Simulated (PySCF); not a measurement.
# C3H5BF2: NMR shifts and spin-spin couplings at several levels of theory, part 2 of 2

PySCF 2.14.0. Atoms count from 0. The steps go on from the part before.

## (9) NMR shieldings: PBE0/aug-cc-pVDZ

What the job is given:

```
{"job": {"kind": "nmr", "xc": "PBE0", "basis": "aug-cc-pVDZ", "pop": true}, "charge": 0, "multiplicity": 1}
F      1.727290    -2.156049     0.411206
B      1.127856    -1.128069    -0.163475
F      1.565440    -0.789858    -1.368697
C     -0.013078    -0.346563     0.508348
C     -0.094675     1.149473     0.245330
C     -1.088268     0.250571    -0.383527
H     -0.333992    -0.681271     1.498723
H      0.677911     1.592296    -0.389033
H     -0.410159     1.778591     1.081122
H     -2.109178     0.242235     0.006001
H     -1.011827     0.065101    -1.458276
```

Level: GIAO PBE0/aug-cc-pVDZ NMR shielding, non-relativistic, gas phase.

Standard output:

```text
coarse grid: 9616 points
cycle   1  E = -341.5700302136  dE =  7.797e-01  |g| = 5.863e-01  |ddm| = 8.709e+00
cycle   2  E = -341.5285389715  dE =  4.149e-02  |g| = 7.954e-01  |ddm| = 2.266e+00
cycle   3  E = -341.6337001451  dE = -1.052e-01  |g| = 4.594e-02  |ddm| = 1.116e+00
cycle   4  E = -341.6340343260  dE = -3.342e-04  |g| = 2.511e-02  |ddm| = 1.353e-01
cycle   5  E = -341.6341840949  dE = -1.498e-04  |g| = 3.067e-03  |ddm| = 5.562e-02
cycle   6  E = -341.6341862807  dE = -2.186e-06  |g| = 4.546e-04  |ddm| = 6.140e-03
final grid: 94904 points
cycle   7  E = -341.6386973816  dE = -4.357e-05  |g| = 6.929e-03  |ddm| = 1.739e-01
cycle   8  E = -341.6386912271  dE =  6.154e-06  |g| = 8.520e-03  |ddm| = 3.801e-02
cycle   9  E = -341.6387101158  dE = -1.889e-05  |g| = 3.953e-04  |ddm| = 1.897e-02
cycle  10  E = -341.6387101405  dE = -2.465e-08  |g| = 2.037e-04  |ddm| = 9.681e-04
cycle  11  E = -341.6387101471  dE = -6.629e-09  |g| = 4.273e-05  |ddm| = 3.237e-04
cycle  12  E = -341.6387101474  dE = -3.387e-10  |g| = 1.022e-05  |ddm| = 1.049e-04
converged SCF energy = -341.6387101474

GIAO shielding tensors (ppm)
atom      isotropic    diamagn.    paramagn.     s11        s22        s33       span
  0 F      267.279     468.900    -201.621     99.005    317.374    385.456    286.451
  1 B       84.097     204.355    -120.258     49.996     90.814    111.481     61.485
  2 F      288.741     451.320    -162.578    137.166    324.785    404.273    267.108
  3 C      200.429     188.331      12.098    164.720    191.888    244.679     79.958
  4 C      188.287     206.914     -18.627    163.265    186.150    215.446     52.181
  5 C      188.353     207.000     -18.647    163.577    186.164    215.316     51.739
  6 H       31.461      32.149      -0.688     24.668     28.111     41.606     16.939
  7 H       30.654      29.897       0.757     24.786     27.964     39.212     14.427
  8 H       30.608      31.338      -0.730     25.023     26.252     40.549     15.527
  9 H       30.606      31.337      -0.731     25.019     26.258     40.542     15.523
 10 H       30.639      29.883       0.755     24.766     27.944     39.207     14.441
```

Run time: 18 s. Hardware: 1 thread of Arm Neoverse V1, shared host; peak memory 0.87 GiB.

Key values: δ C4 6.8, C3 -5.3, F0 -83.9, B1 26.1, H8 0.79, H7 0.75 ppm (means over like atoms).

## (10) Shielding tensors: PBE0/IGLO-III

Same as in step 9 but for these lines:

```diff
@@ -1,2 +1,2 @@
-{"job": {"kind": "nmr", "xc": "PBE0", "basis": "aug-cc-pVDZ", "pop": true}, "charge": 0, "multiplicity": 1}
+{"job": {"kind": "nmr", "xc": "PBE0", "basis": "IGLO-III", "pop": true}, "charge": 0, "multiplicity": 1}
 F      1.727290    -2.156049     0.411206
```

With the program's defaults for keys left out, this is: GIAO PBE0/IGLO-III NMR shielding, non-relativistic, gas phase.

Standard output:

```text
coarse grid: 9616 points
cycle   1  E = -341.6760945556  dE =  7.556e-01  |g| = 6.590e-01  |ddm| = 2.166e+00
cycle   2  E = -341.6236517894  dE =  5.244e-02  |g| = 9.242e-01  |ddm| = 6.046e-01
cycle   3  E = -341.7481148306  dE = -1.245e-01  |g| = 4.953e-02  |ddm| = 3.181e-01
cycle   4  E = -341.7484080553  dE = -2.932e-04  |g| = 3.454e-02  |ddm| = 4.332e-02
cycle   5  E = -341.7486741500  dE = -2.661e-04  |g| = 3.793e-03  |ddm| = 1.953e-02
cycle   6  E = -341.7486769827  dE = -2.833e-06  |g| = 6.056e-04  |ddm| = 2.934e-03
final grid: 94904 points
cycle   7  E = -341.7507432384  dE = -1.167e-04  |g| = 7.244e-03  |ddm| = 6.424e-02
cycle   8  E = -341.7507379621  dE =  5.276e-06  |g| = 8.586e-03  |ddm| = 8.896e-03
cycle   9  E = -341.7507548249  dE = -1.686e-05  |g| = 3.840e-04  |ddm| = 4.512e-03
cycle  10  E = -341.7507548498  dE = -2.491e-08  |g| = 1.984e-04  |ddm| = 4.233e-04
cycle  11  E = -341.7507548580  dE = -8.229e-09  |g| = 5.954e-05  |ddm| = 1.388e-04
cycle  12  E = -341.7507548588  dE = -7.892e-10  |g| = 6.924e-06  |ddm| = 3.401e-05
converged SCF energy = -341.7507548588

GIAO shielding tensors (ppm)
atom      isotropic    diamagn.    paramagn.     s11        s22        s33       span
  0 F      252.320     467.455    -215.134     74.537    308.887    373.537    299.000
  1 B       70.879     193.620    -122.740     36.307     78.938     97.393     61.086
  2 F      275.336     468.651    -193.315    115.450    316.457    394.100    278.650
  3 C      190.173     243.577     -53.404    151.534    180.140    238.847     87.313
  4 C      177.007     249.850     -72.843    150.545    172.773    207.704     57.159
  5 C      177.071     249.948     -72.877    150.878    172.777    207.558     56.680
  6 H       31.454      30.726       0.728     24.613     28.031     41.719     17.106
  7 H       30.634      30.891      -0.257     24.721     27.870     39.311     14.590
  8 H       30.600      30.435       0.165     24.954     26.179     40.669     15.715
  9 H       30.598      30.440       0.158     24.950     26.182     40.662     15.711
 10 H       30.618      30.901      -0.283     24.700     27.849     39.304     14.604
```

Wall time 29 s (1 thread of Arm Neoverse V1, shared host); peak memory 0.99 GiB.

This run: δ C4 6.7, C3 -6.4, F0 -89.2, B1 29.1, H8 0.77, H7 0.75 ppm (means over like atoms).

## (11) Shielding tensors: PBE0/pcSseg-0

Same as in step 10 but for these lines:

```diff
@@ -1,2 +1,2 @@
-{"job": {"kind": "nmr", "xc": "PBE0", "basis": "IGLO-III", "pop": true}, "charge": 0, "multiplicity": 1}
+{"job": {"kind": "nmr", "xc": "PBE0", "basis": "pcSseg-0", "pop": true}, "charge": 0, "multiplicity": 1}
 F      1.727290    -2.156049     0.411206
```

Level: GIAO PBE0/pcSseg-0 NMR shielding, non-relativistic, gas phase.

Standard output:

```text
coarse grid: 9616 points
cycle   1  E = -340.8431565030  dE =  7.197e-01  |g| = 5.259e-01  |ddm| = 3.245e+00
cycle   2  E = -340.8196279779  dE =  2.353e-02  |g| = 7.014e-01  |ddm| = 1.138e+00
cycle   3  E = -340.8946289591  dE = -7.500e-02  |g| = 3.530e-02  |ddm| = 6.118e-01
cycle   4  E = -340.8948203603  dE = -1.914e-04  |g| = 2.153e-02  |ddm| = 5.845e-02
cycle   5  E = -340.8949313006  dE = -1.109e-04  |g| = 1.287e-03  |ddm| = 2.514e-02
cycle   6  E = -340.8949315900  dE = -2.894e-07  |g| = 8.563e-04  |ddm| = 2.732e-03
final grid: 94904 points
cycle   7  E = -340.8320905030  dE = -1.743e-05  |g| = 7.087e-03  |ddm| = 2.517e-02
cycle   8  E = -340.8320881508  dE =  2.352e-06  |g| = 8.179e-03  |ddm| = 1.270e-02
cycle   9  E = -340.8320986922  dE = -1.054e-05  |g| = 4.937e-04  |ddm| = 6.633e-03
cycle  10  E = -340.8320987434  dE = -5.121e-08  |g| = 1.290e-04  |ddm| = 6.661e-04
cycle  11  E = -340.8320987470  dE = -3.627e-09  |g| = 2.477e-05  |ddm| = 1.584e-04
cycle  12  E = -340.8320987472  dE = -1.523e-10  |g| = 7.526e-06  |ddm| = 3.365e-05
converged SCF energy = -340.8320987472

GIAO shielding tensors (ppm)
atom      isotropic    diamagn.    paramagn.     s11        s22        s33       span
  0 F      231.458     471.637    -240.178     18.322    280.380    395.673    377.351
  1 B       74.881     188.286    -113.405     36.292     89.728     98.622     62.330
  2 F      258.842     475.284    -216.442     64.625    303.672    408.228    343.603
  3 C      197.488     261.956     -64.468    155.955    195.398    241.113     85.158
  4 C      184.250     252.464     -68.214    155.003    185.768    211.981     56.978
  5 C      184.330     252.434     -68.104    155.365    185.791    211.835     56.470
  6 H       32.898      32.879       0.019     26.209     29.644     42.839     16.630
  7 H       31.990      30.590       1.400     26.287     29.598     40.084     13.797
  8 H       31.793      31.249       0.544     26.310     27.533     41.537     15.227
  9 H       31.790      31.241       0.549     26.309     27.529     41.532     15.224
 10 H       31.971      30.577       1.394     26.265     29.574     40.074     13.809
```

Run time: 4.6 s. Hardware: 1 thread of Arm Neoverse V1, shared host; peak memory 0.42 GiB.

In short: δ C4 9.2, C3 -4.0, F0 -66.8, B1 30.0, H8 1.04, H7 0.85 ppm (means over like atoms).

## (12) Indirect couplings: HF/pcJ-1

Same as in step 11 but for these lines:

```diff
@@ -1,2 +1,2 @@
-{"job": {"kind": "nmr", "xc": "PBE0", "basis": "pcSseg-0", "pop": true}, "charge": 0, "multiplicity": 1}
+{"job": {"kind": "j", "xc": "HF", "basis": "pcJ-1"}, "charge": 0, "multiplicity": 1}
 F      1.727290    -2.156049     0.411206
```

With the program's defaults for keys left out, this is: HF/pcJ-1 indirect spin-spin coupling, non-relativistic, gas phase.

Standard output:

```text
final grid: 94904 points
cycle   1  E = -340.0842086648  dE =  1.203e+00  |g| = 6.468e-01  |ddm| = 2.571e+00
cycle   2  E = -340.1622986287  dE = -7.809e-02  |g| = 3.527e-01  |ddm| = 5.344e-01
cycle   3  E = -340.1801239560  dE = -1.783e-02  |g| = 6.245e-02  |ddm| = 1.789e-01
cycle   4  E = -340.1812376045  dE = -1.114e-03  |g| = 1.020e-02  |ddm| = 6.483e-02
cycle   5  E = -340.1812743369  dE = -3.673e-05  |g| = 2.344e-03  |ddm| = 1.298e-02
cycle   6  E = -340.1812768117  dE = -2.475e-06  |g| = 7.936e-04  |ddm| = 3.475e-03
cycle   7  E = -340.1812771013  dE = -2.896e-07  |g| = 2.612e-04  |ddm| = 1.159e-03
cycle   8  E = -340.1812771368  dE = -3.555e-08  |g| = 5.111e-05  |ddm| = 4.980e-04
cycle   9  E = -340.1812771385  dE = -1.628e-09  |g| = 1.490e-05  |ddm| = 1.199e-04
cycle  10  E = -340.1812771386  dE = -1.063e-10  |g| = 5.237e-06  |ddm| = 3.056e-05
converged SCF energy = -340.1812771386

Indirect spin-spin couplings (Hz)
  i      j    bonds     total        FC       PSO       DSO        SD
  0 F    1 B    1     12.043    55.860   -44.042     0.960    -0.735
  0 F    2 F    2     42.070   215.911  -176.340    -0.969     3.469
  0 F    3 C    2     54.585    59.389    -5.364    -0.012     0.572
  0 F    4 C    3      2.996     3.402    -0.099    -0.260    -0.048
  0 F    5 C    3      3.328     3.687    -0.099    -0.265     0.005
  0 F    6 H    3     -4.207    -2.527    -1.345    -0.061    -0.275
  0 F    7 H    4     -0.306    -0.046     0.635    -0.917     0.021
  0 F   10 H    4     -0.441    -0.145     0.629    -0.942     0.017
  1 B    2 F    1     10.584    52.918   -42.783     1.013    -0.564
  1 B    3 C    1    128.590   129.626    -1.815     0.420     0.360
  1 B    4 C    2     -4.799    -4.693    -0.107     0.053    -0.052
  1 B    5 C    2     -4.731    -4.630    -0.105     0.052    -0.048
  1 B    6 H    2     -8.174    -7.991    -0.242     0.040     0.019
  1 B    7 H    3      6.275     6.311    -0.341     0.284     0.021
  1 B    8 H    3      4.037     4.032     0.385    -0.334    -0.046
  1 B    9 H    3      4.110     4.104     0.387    -0.337    -0.044
  1 B   10 H    3      6.295     6.339    -0.340     0.277     0.020
  2 F    3 C    2     40.901    46.356    -5.623    -0.020     0.188
  2 F    4 C    3      2.473     2.599     0.239     0.010    -0.374
  2 F    5 C    3      2.458     2.607     0.198     0.012    -0.358
  2 F    6 H    3     20.252    21.207     0.893    -1.862     0.014
  2 F    7 H    4     -1.575    -1.181    -1.176     0.954    -0.172
  2 F    8 H    4      0.696     0.719     1.377    -1.296    -0.104
  2 F    9 H    4      0.640     0.673     1.357    -1.292    -0.098
  2 F   10 H    4     -1.602    -1.171    -1.224     0.968    -0.175
  3 C    4 C    1     24.150    24.701    -0.751     0.200         -
  3 C    5 C    1     24.787    25.359    -0.772     0.200         -
  3 C    6 H    1    189.625   187.920     0.705     0.999         -
  3 C    7 H    2     -6.144    -6.309     0.395    -0.231         -
  3 C    8 H    2     -8.194    -8.313     0.371    -0.252         -
  3 C    9 H    2     -8.277    -8.393     0.368    -0.252         -
  3 C   10 H    2     -6.272    -6.435     0.394    -0.231         -
  4 C    5 C    1     39.617    41.339    -1.895     0.173         -
  4 C    6 H    2     -8.517    -8.660     0.416    -0.273         -
  4 C    7 H    1    202.857   201.610     0.428     0.818         -
  4 C    8 H    1    202.486   201.226     0.494     0.766         -
  4 C    9 H    2     -8.632    -8.549     0.290    -0.373         -
  4 C   10 H    2     -9.068    -9.006     0.269    -0.331         -
  5 C    6 H    2     -8.355    -8.495     0.416    -0.276         -
  5 C    7 H    2     -9.034    -8.972     0.269    -0.331         -
  5 C    8 H    2     -8.604    -8.521     0.290    -0.373         -
  5 C    9 H    1    202.107   200.841     0.499     0.768         -
  5 C   10 H    1    202.799   201.552     0.427     0.820         -
  6 H    7 H    3      7.703     7.730     2.575    -2.603         -
  6 H    8 H    3     12.083    12.146     0.077    -0.139         -
  6 H    9 H    3     12.015    12.078     0.081    -0.145         -
  6 H   10 H    3      7.774     7.801     2.582    -2.609         -
  7 H    8 H    2    -15.470   -15.567     2.987    -2.891         -
  7 H    9 H    3      8.169     8.261     2.668    -2.760         -
  7 H   10 H    3     11.777    11.871     0.129    -0.222         -
  8 H    9 H    3     11.308    11.436     0.351    -0.479         -
  8 H   10 H    3      8.174     8.266     2.668    -2.759         -
  9 H   10 H    2    -15.551   -15.647     2.985    -2.889         -
```

Run time: 25 s. Hardware: 1 thread of Arm Neoverse V1, shared host; peak memory 0.85 GiB.

Couplings of 1 Hz or more over one to four bonds, nine at most for each number, with means over like pairs (isotopes 11B, 13C, 19F, 1H):

```tsv
pair	bonds	J (Hz)	Fermi contact (Hz)	dihedral (°)
C4–H7	1	202.8	201.6	–
C4–H8	1	202.3	201.0	–
C3–H6	1	189.6	187.9	–
B1–C3	1	128.6	129.6	–
C4–C5	1	39.6	41.3	–
C3–C4	1	24.5	25.0	–
F0–B1	1	11.3	54.4	–
F0–C3	2	47.7	52.9	–
F0–F2	2	42.1	215.9	–
H7–H8	2	-15.5	-15.6	–
C4–H10	2	-9.1	-9.0	–
C4–H9	2	-8.6	-8.5	–
C4–H6	2	-8.4	-8.6	–
C3–H8	2	-8.2	-8.4	–
B1–H6	2	-8.2	-8.0	–
C3–H7	2	-6.2	-6.4	–
H6–H8	3	12.0	12.1	3
H7–H10	3	11.8	11.9	0
H8–H9	3	11.3	11.4	0
H7–H9	3	8.2	8.3	-146
F0–H6	3	8.0	9.3	–
H6–H7	3	7.7	7.8	145
B1–H7	3	6.3	6.3	-1
B1–H8	3	4.1	4.1	-143
F0–C4	3	2.8	3.1	–
```

Means hide unlike values in this fixed geometry: F0–H6 from -4.2 to 20.3 Hz. They hold only if the pairs exchange fast.

The spin-dipole term was solved for some atoms only; pairs without it lack that part.

Quadrupole couplings from the field gradients of the same density:

```tsv
atom	isotope	eQq/h (MHz)	η
B1	11B	3.482	0.73
```

Shifts (PBE0/6-31G*, unscaled) and these couplings together give the proton spectrum at 500 MHz below. Couplings to quadrupolar nuclei are left out.

1H NMR δ 0.85 (m, 2H), 0.80 (m, 2H), -0.17 (m, 1H).

## (13) Run by run: NMR shifts

Shifts (ppm), means over like atoms, with basis size and wall time:

```tsv
run	C4	C3	H8	H7	H6	F0	B1	functions	time
PBE0/6-31G*	7.9	-4.8	0.85	0.80	-0.17	-75.1	25.1	94	7.7 s
PBE0/6-311+G(2d,p)	6.6	-5.8	0.74	0.71	-0.12	-93.0	28.2	192	19 s
PBE0/def2-SVP	6.8	-5.9	0.58	0.51	-0.35	-59.6	26.6	109	8.4 s
PBE0/def2-TZVP	6.6	-6.5	0.78	0.73	-0.10	-85.6	27.8	216	23 s
PBE0/cc-pVDZ	7.8	-3.8	0.60	0.55	-0.38	-68.9	26.8	109	8.5 s
PBE0/cc-pVTZ	6.9	-5.9	0.75	0.72	-0.13	-81.6	27.3	250	28 s
PBE0/aug-cc-pVDZ	6.8	-5.3	0.79	0.75	-0.07	-83.9	26.1	183	18 s
PBE0/IGLO-III	6.7	-6.4	0.77	0.75	-0.08	-89.2	29.1	260	29 s
PBE0/pcSseg-0	9.2	-4.0	1.04	0.85	-0.07	-66.8	30.0	64	4.6 s
```

## (14) Results

The summary covers parts 1 to 2.

| quantity | value |
| --- | --- |
| point group | Cs |
| rotational constants (main isotopes) | 6.95, 2.48, 2.13 GHz |
| 13C shifts against TMS (PBE0/6-31G*, means over atoms taken as alike) | 7.9, -4.8 ppm |
| 1H shifts against TMS (PBE0/6-31G*, means over atoms taken as alike) | 0.85, 0.80, -0.17 ppm |
| 19F shifts against CFCl3 (PBE0/6-31G*, means over atoms taken as alike) | -75.1 ppm |
| 11B shifts against BF3·OEt2 (PBE0/6-31G*) | 25.1 ppm |
| largest coupling of the table (HF/pcJ-1) | 1J(C,H) C4–H7, 202.8 Hz (mean over like pairs) |
| range of the shift of F0 (with its like atoms) | -93.0 to -59.6 ppm |

In words: Single values in the summary come from the first sound run of each kind (PBE0/6-31G*; HF/pcJ-1), which need not be the best level. The start of the PBE0/def2-SVP relaxation was shaken at random by about 0.01 Å, so part of the energy gained, and of the first lengths quoted, undoes that. Relaxing lowered the energy by 0.074 eV in 16 steps; the close pair that moved most is F0–B1, from 1.353 to 1.321 Å. At PBE0/6-31G*: The largest span, 290 ppm, is at F0, F2, where the paramagnetic term is -194 ppm. Hartree-Fock holds no correlation and is known to exaggerate Fermi-contact couplings, so these values are no estimate of measured ones. In the run at HF/pcJ-1, the largest coupling of the table is C4–H7 (mean over like pairs), 202.8 Hz, of which the Fermi-contact term gives 201.6 Hz. Couplings across rotatable bonds belong to this one conformer; where others are populated, the observed values are averages. Across the 9 runs the shift of F0 (with its like atoms) moves most, between -93.0 (PBE0/6-311+G(2d,p)) and -59.6 ppm (PBE0/def2-SVP). Most of that comes from the computed reference, not from the atom's own shielding.
